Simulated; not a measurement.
Run this with the Python package of the program (0.2.0) and show what comes out.

The script reads `c3h5fsi.xyz`:
```text
10

C    -1.77550    1.13020   -1.13910
C    -0.94360    0.40870   -0.86980
C     0.10590   -0.53190   -0.55350
F    -0.33380   -1.77490   -0.52790
Si    0.97710   -0.24010    1.07390
H    -2.61400    1.86120   -1.40370
H     0.91180   -0.52530   -1.33650
H     0.06530   -0.26140    2.23320
H     2.04930   -1.22050    1.38820
H     1.64050    1.10270    1.13810
```

The script, `opt.py`:
```python
import itertools

import dft
from ase.data import atomic_numbers, covalent_radii
import numpy as np

BASIS = "def2-SVP"
FUNCTIONAL = "b3lyp"


def main() -> None:
    c3h5fsi = dft.Crystal.molecule_from_extxyz("c3h5fsi.xyz")

    calc = (
        c3h5fsi.calculation()
        .basis(gaussian=BASIS)
        .functional(FUNCTIONAL)
    )
    symbols = [site.symbol for site in c3h5fsi.cartesian_sites]
    start = np.array([site.position_ang for site in c3h5fsi.cartesian_sites], dtype=float)
    def progress(event):
        if event["event"] == "relax_step":
            row = event["data"]
            print(f"step {row['step']:3d}  E = {row['lagrangian_ev']:.6f} eV  largest force component {row['allowed_force_max_ev_ang']:.4f} eV/A")


    data = calc.relax(force_tolerance=0.005, max_steps=100).session().plan().execute(on_event=progress).report
    end = np.array(data["positions_ang"])

    print("reference energy %16.6f eV" % data["reference_energy_ev"])
    print("total energy     %16.6f eV" % data["free_energy_ev"])
    print("occupied orbitals outside the frozen core (up, down):", data["n_occupied"], " frozen:", data["n_frozen"], " virtual:", data["n_virtual"])

    radius = [covalent_radii[atomic_numbers[s]] for s in symbols]
    span = lambda where, i, j: np.linalg.norm(where[i] - where[j])
    bonded = [(i, j) for i, j in itertools.combinations(range(len(symbols)), 2) if min(span(start, i, j), span(end, i, j)) < 1.2 * (radius[i] + radius[j])]
    print("pair        before    after (A)")
    for i, j in bonded:
        print(f"{symbols[i]}{i}-{symbols[j]}{j}".ljust(10), f"{span(start, i, j):8.4f} {span(end, i, j):8.4f}")
    with open("c3h5fsi_opt.xyz", "w") as handle:
        handle.write(f"{len(symbols)}\nrelaxed C3H5FSi\n")
        handle.writelines(f"{s:2s} {x:11.6f} {y:11.6f} {z:11.6f}\n" for s, (x, y, z) in zip(symbols, end))


if __name__ == "__main__":
    main()
```

```console
$ python opt.py
step   1  E = -13777.266728 eV  largest force component 9.3509 eV/A
step   2  E = -13777.961902 eV  largest force component 1.1501 eV/A
step   3  E = -13777.997113 eV  largest force component 0.4506 eV/A
step   4  E = -13778.002845 eV  largest force component 0.1262 eV/A
step   5  E = -13777.996718 eV  largest force component 0.4587 eV/A
step   6  E = -13778.004441 eV  largest force component 0.0754 eV/A
step   7  E = -13778.004793 eV  largest force component 0.0292 eV/A
step   8  E = -13778.004802 eV  largest force component 0.0257 eV/A
step   9  E = -13778.004823 eV  largest force component 0.0066 eV/A
step  10  E = -13778.004829 eV  largest force component 0.0026 eV/A
reference energy    -13778.005075 eV
total energy        -13778.005075 eV
occupied orbitals outside the frozen core (up, down): [23, 23]  frozen: 0  virtual: [76, 76]
pair        before    after (A)
C0-C1        1.1336   1.2122
C0-H5        1.1434   1.0741
C1-C2        1.4444   1.4560
C2-F3        1.3187   1.4012
C2-Si4       1.8688   1.9269
C2-H6        1.1237   1.1063
Si4-H7       1.4751   1.4868
Si4-H8       1.4865   1.4892
Si4-H9       1.4991   1.4901
```

File `c3h5fsi_opt.xyz` afterwards:
```text
10
relaxed C3H5FSi
C    -1.782390    1.181942   -1.109555
C    -0.909103    0.371972   -0.884369
C     0.154523   -0.571207   -0.569473
F    -0.331088   -1.883876   -0.503171
Si    0.988665   -0.192484    1.125716
H    -2.557563    1.895804   -1.317204
H     0.918976   -0.540722   -1.368602
H    -0.041398   -0.271019    2.194962
H     2.050463   -1.210930    1.356264
H     1.591915    1.169220    1.078331
```

Caveats:
- Total energies depend on the basis set; only differences at equal settings carry meaning.
- The end point is the stationary point reached from this start; no frequency run checks that it is a minimum, and the basis set is modest.
- b3lyp holds the VWN-RPA fit, as in Gaussian; the form of ORCA and Turbomole is b3lyp5.
- Hardware and time: 47 s on 1 thread of Arm Neoverse V1 (shared host), peak memory 0.26 GiB.
